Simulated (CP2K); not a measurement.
**GFN2-xTB run of C2H4AsN (SMILES N#CC[AsH2])**

Aim: the energy difference between two shapes of C2H4AsN at GFN2-xTB, from 2 runs. 

Program for the calculation: CP2K 2026.2.

1 further run of the same task is left out (it didn't finish).

## Step 1: The structure to begin with

C2H4AsN has 8 atoms, charge 0, and is taken as a singlet. SMILES: `N#CC[AsH2]`. Geometry: a GFN2-xTB relaxation, a rough one for these elements and not checked as a minimum. This is one conformer, not always the lowest.

Bond lengths: N1–C2 1.144 Å, C2–C3 1.429 Å, C3–As4 2.012 Å, C3–H5 1.092 Å, C3–H6 1.094 Å, As4–H7 1.507 Å, As4–H8 1.500 Å. Angles: N1–C2–C3 177.6°, C2–C3–As4 108.6°, C2–C3–H5 109.8°, C2–C3–H6 109.4°, As4–C3–H5 110.7°, As4–C3–H6 108.8°, C3–As4–H7 92.4°, C3–As4–H8 93.9°, H5–C3–H6 109.4°, H7–As4–H8 89.2°.

## Step 2: Energy and gradient at GFN2-xTB

File run.inp:

```
&global
 project run
 run_type ENERGY_FORCE
 print_level MEDIUM
&end global

&force_eval
 method QS
 &dft
  charge 0
  multiplicity 1
  &qs
   method XTB
   eps_default 1.0E-10
   &xtb
    gfn_type TBLITE
    &tblite
     method GFN2
    &end tblite
    check_atomic_charges F
   &end xtb
  &end qs
  &poisson
   periodic NONE
   poisson_solver ANALYTIC
  &end poisson
  ! self-consistent field
  &scf
   scf_guess ATOMIC
   eps_scf 1.0E-07
   max_scf 150
   added_mos 2
   &diagonalization
    algorithm STANDARD
   &end diagonalization
   &mixing
    method DIRECT_P_MIXING
    alpha 0.4
   &end mixing
   &smear ON
    method FERMI_DIRAC
    electronic_temperature [K] 300
   &end smear
  &end scf
  ! extra output
  &print
   &moments
    periodic F
    reference COM
    max_moment 1
   &end moments
   &mo ON
    energies T
    occupation_numbers T
    ndigits 6
    &each
     qs_scf 0
    &end each
    add_last NUMERIC
   &end mo
   &hirshfeld OFF
   &end hirshfeld
  &end print
 &end dft
 &subsys
  &cell
   abc [angstrom] 10.4 11.5 12.3
   periodic NONE
  &end cell
  &coord
   N      0.989160     0.116660     2.397110
   C      0.672300     0.338790     1.320310
   C      0.239990     0.569030    -0.022640
   As    -1.294250    -0.668360    -0.424660
   H      1.068060     0.394650    -0.713600
   H     -0.104990     1.602450    -0.121270
   H     -1.149540    -0.469140    -1.911220
   H     -0.420730    -1.884060    -0.524030
  &end coord
  &topology
   &center_coordinates
   &end center_coordinates
  &end topology
 &end subsys
 &print
  &forces ON
  &end forces
 &end print
&end force_eval
```

Launch:

```sh
$ OMP_NUM_THREADS=1 cp2k.psmp -i run.inp > run.out 2>&1
```

Standard output:

```text
CP2K| version string:                                       CP2K version 2026.2
[...]
 GLOBAL| Method name                                                        CP2K
[...]
 GLOBAL| Run type                                                   ENERGY_FORCE
[...]
                             - Atoms:                                          8
[...]
                             - Spherical basis functions:                     25
[...]
 Number of electrons:                                                         22
[...]
  *** SCF run converged in    17 steps ***
[...]
  Fermi energy:                                                -0.24934352452861
[...]
 TB_DIPOLE| Moment [Debye]         -1.20106930       0.28544321      -2.42743655
 TB_DIPOLE| Derivative [a.u.]       0.00000000       0.00000000       0.00000000
[...]
 ENERGY| Total FORCE_EVAL ( QS ) energy [hartree]            -11.554629297772273
 FORCES| Atomic forces [hartree/bohr]
 FORCES|   Atom     x               y               z               |f|
 FORCES|      1  1.56299599E-04 -1.64127296E-05  3.30220049E-04   3.65710573E-04
 FORCES|      2 -1.95703895E-04 -1.07815272E-05 -3.73032614E-04   4.21390064E-04
 FORCES|      3  1.44308941E-04 -2.64240693E-05 -1.72585641E-05   1.47719870E-04
 FORCES|      4 -2.09132414E-05 -1.85051693E-05 -9.05482239E-05   9.47564552E-05
 FORCES|      5 -6.75774880E-05  3.62927554E-05  2.85349062E-05   8.18420543E-05
 FORCES|      6 -1.29891679E-05  2.32185229E-05  3.69658231E-05   4.55443780E-05
 FORCES|      7  1.19115925E-05  1.77935642E-06  3.11793918E-05   3.34246408E-05
 FORCES|      8 -1.53363404E-05  1.08328606E-05  5.39392313E-05   5.71138764E-05
 FORCES| Sum    -8.49641809E-17  5.29022898E-17  2.07231693E-16
 FORCES| Total atomic force                                       2.30135914E-16
[...]
```

Wall time 0.42 s (1 thread of Arm Neoverse N1, shared host); peak memory 0.14 GiB.

## Step 3: The distorted shape at the same level

File gas.inp:

```
&FORCE_EVAL
  METHOD QUICKSTEP
  &DFT
    &QS
      METHOD XTB
      EPS_DEFAULT 1.0E-10
      &XTB
        GFN_TYPE TBLITE
        &TBLITE
          METHOD GFN2
        &END
        CHECK_ATOMIC_CHARGES F
      &END
    &END
    # no periodic images
    &POISSON
      PERIODIC NONE
      POISSON_SOLVER ANALYTIC
    &END
    &SCF
      SCF_GUESS ATOMIC
      EPS_SCF 1.0E-07
      MAX_SCF 150
      ADDED_MOS 2
      &DIAGONALIZATION
        ALGORITHM STANDARD
      &END
      &MIXING
        METHOD DIRECT_P_MIXING
        ALPHA 0.4
      &END
      &SMEAR ON
        METHOD FERMI_DIRAC
        ELECTRONIC_TEMPERATURE [K] 300
      &END
    &END
    # extra output
    &PRINT
      &MOMENTS
        PERIODIC F
        REFERENCE COM
        MAX_MOMENT 1
      &END
      &MO ON
        ENERGIES T
        OCCUPATION_NUMBERS T
        NDIGITS 6
        &EACH
          QS_SCF 0
        &END
        ADD_LAST NUMERIC
      &END
      &HIRSHFELD OFF
      &END
    &END
  &END
  &SUBSYS
    # vacuum box
    &CELL
      ABC 10.3 11.5 12.3
      PERIODIC NONE
    &END
    &COORD
      N      0.990934     0.084301     2.386593
      C      0.696223     0.341713     1.316699
      C      0.254112     0.580581    -0.014660
      As    -1.257734    -0.647614    -0.424829
      H      1.052284     0.420644    -0.722234
      H     -0.125581     1.598455    -0.143587
      H     -1.153102    -0.453221    -1.950439
      H     -0.430323    -1.876194    -0.517250
    &END
    &TOPOLOGY
      &CENTER_COORDINATES
      &END
    &END
  &END
  &PRINT
    &FORCES ON
    &END
  &END
&END

&GLOBAL
  PROJECT gas
  RUN_TYPE ENERGY_FORCE
  PRINT_LEVEL MEDIUM
&END
```

Launch:

```sh
$ OMP_NUM_THREADS=1 cp2k.psmp gas.inp > gas.out
```

Standard output:

```text
CP2K| version string:                                       CP2K version 2026.2
[...]
 GLOBAL| Method name                                                        CP2K
[...]
 GLOBAL| Run type                                                   ENERGY_FORCE
[...]
                             - Atoms:                                          8
[...]
                             - Spherical basis functions:                     25
[...]
 Number of electrons:                                                         22
[...]
  *** SCF run converged in    16 steps ***
[...]
  Fermi energy:                                                -0.24707399998525
[...]
 TB_DIPOLE| Moment [Debye]         -1.13156837       0.32593856      -2.34453754
 TB_DIPOLE| Derivative [a.u.]       0.00000000       0.00000000       0.00000000
[...]
 ENERGY| Total FORCE_EVAL ( QS ) energy [hartree]            -11.553460688829000
 FORCES| Atomic forces [hartree/bohr]
 FORCES|   Atom     x               y               z               |f|
 FORCES|      1  4.62603653E-03 -2.29794882E-03  1.25793029E-02   1.35985162E-02
 FORCES|      2 -4.58046058E-03  2.69287582E-03 -9.26030309E-03   1.06763951E-02
 FORCES|      3 -4.46616910E-03  3.23778251E-03 -3.81973210E-03   6.70971351E-03
 FORCES|      4 -1.07305160E-02 -5.09778924E-05 -5.70110823E-03   1.21510991E-02
 FORCES|      5  8.31031733E-03 -1.22520306E-03 -4.26424925E-03   9.42052644E-03
 FORCES|      6  1.53102053E-03  1.50464555E-03  3.61543891E-03   4.20468555E-03
 FORCES|      7  1.51897930E-03 -9.06717312E-04  8.08053538E-03   8.27190948E-03
 FORCES|      8  3.79079202E-03 -2.95445679E-03 -1.22988450E-03   4.96100141E-03
 FORCES| Sum    -2.34187669E-17  5.89805982E-17  5.37330597E-16
 FORCES| Total atomic force                                       5.41064987E-16
[...]
```

Wall time 0.42 s (1 thread of Arm Neoverse N1, shared host); peak memory 0.14 GiB.

## Step 4: Outcome

Level: GFN2-xTB.

```
                                                  quantity         value
                                 first shape: total energy  -11.55463 Eh
    first shape: dipole moment (from atomic charges alone)        2.72 D
                                  first shape: HOMO energy     -11.45 eV
                                  first shape: LUMO energy      -5.89 eV
                                first shape: HOMO–LUMO gap       5.56 eV
                     first shape: largest force on an atom    0.022 eV/Å
                             distorted shape: total energy  -11.55346 Eh
distorted shape: dipole moment (from atomic charges alone)        2.62 D
                              distorted shape: HOMO energy     -11.38 eV
                              distorted shape: LUMO energy      -5.83 eV
                            distorted shape: HOMO–LUMO gap       5.56 eV
                 distorted shape: largest force on an atom    0.699 eV/Å
                    energy change with the atoms displaced      0.032 eV
```

**Reading.** With the atoms displaced the energy rises by 0.03 eV (3.1 kJ/mol). The dipole (first shape) comes from point charges on the atoms alone, without atomic dipoles, so it is partial. The dipole (distorted shape) comes from point charges on the atoms alone, without atomic dipoles, so it is partial.
